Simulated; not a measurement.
# LuSb2: from the start to rest

Wanted: the geometry at rest of LuSb2 (a structure type of another compound, with these elements put in), relaxing the atoms in a fixed cell, and its electronic structure there.

Computed, not measured: unnamed code, DFT, PBEsol, no spin polarisation, plane waves, PAW.

### 1 The structure

The structure is cubic, space group Fd-3m (No. 227). Conventional cell: a = 8.495 Å, b = 8.495 Å, c = 8.495 Å, α = 90.00°, β = 90.00°, γ = 90.00°. Lu (site symmetry -43m) has 12 Sb at 3.52 Å and 4 Lu at 3.68 Å as nearest neighbours. Sb (site symmetry -3m) is surrounded by 6 Sb at 3.00 Å.

Its coordinates follow in the input file.

It starts from an earlier solution of the starting cell (checkpoint.read).

### 2 The walk to rest

Contents of input.yaml:

```yaml
crystal:
  lattice:
    - [0.0, 4.247492, 4.247492]
    - [4.247492, 0.0, 4.247492]
    - [4.247492, 4.247492, 0.0]
  atoms:
    - { symbol: Lu, position: [0.0, 0.0, 0.0] }
    - { symbol: Lu, position: [0.25, 0.25, 0.25] }
    - { symbol: Sb, position: [0.625, 0.625, 0.625] }
    - { symbol: Sb, position: [0.125, 0.625, 0.625] }
    - { symbol: Sb, position: [0.625, 0.625, 0.125] }
    - { symbol: Sb, position: [0.625, 0.125, 0.625] }
  symmetry: { tolerance: 0.0003 }
kpoints:
  mp_grid: { grid: [7, 7, 7], shift: [0, 0, 0] }
magnetization:
  spin_polarized: false
scf:
  occupations: { method: cold, width: 0.1297 }
  lower_state_search: "off"
hamiltonian:
  pseudopotentials: { kind: paw }
  xc: pbesol
basis:
  ecutwfc: 420
  fft_grid_basis: typed
relax:
  max_steps: 60
  f_tol: 0.03
output:
  forces: true
  stress: true
  eigenvalues: true
  bader: true
  populations: true
  elf: true
  write_potential: true
  volumetric_format: npy
  dos:
    e_range: [-12, 8]
    de: 0.05
    projected: { site_lists: { Lu: [Lu], Sb: [Sb] } }
  write_density: true
checkpoint:
  read: saved_state
```

Run with:

```sh
> dft run input.yaml --threads 2 --pin off --max-ram 2560MiB --backend cpu --events-out ev --progress --plain --runs-dir out
```

Q: Predict the outcome of this session. Wanted: moves; energy gained; largest move; pressure left in the fixed cell; character; Bader charges.

**Answer**, as computed:

| quantity | value |
| --- | --- |
| moves | 0 |
| energy gained | 0.0 meV/atom |
| largest move | 0.00 Å |
| space group (0.01 Å), before / after | Fd-3m / Fd-3m |
| pressure left in the fixed cell | 4.7 GPa |
| character | metal |
| density of states, mean within 0.25 eV of the Fermi level | 5.1 per eV per cell |
| Bader charges | Lu +1.08, Sb -0.54 e |

In the fixed cell the atoms end where they began within the cell. The fixed cell still holds a mean pressure of 4.7 GPa, so it would expand if let free. With 48 symmetry operations imposed, the end may be a saddle point towards distortions that break them. The cell is metallic; within 0.25 eV of the Fermi level the density of states averages 5.1 per eV per cell, mostly Lu d (56 %) and Sb p (23 %). By Bader's partition Lu gives up most (+1.08 e) and Sb takes most (-0.54 e).

Caveats: the SCF threshold is loose for a stress.

Time and hardware: the run behind this (6 atoms in its input) needed 21 s of wall time on 2 threads of Arm Neoverse V1, with a peak memory of 0.57 GiB. The host was shared, so the time is rough. The program was a development build.
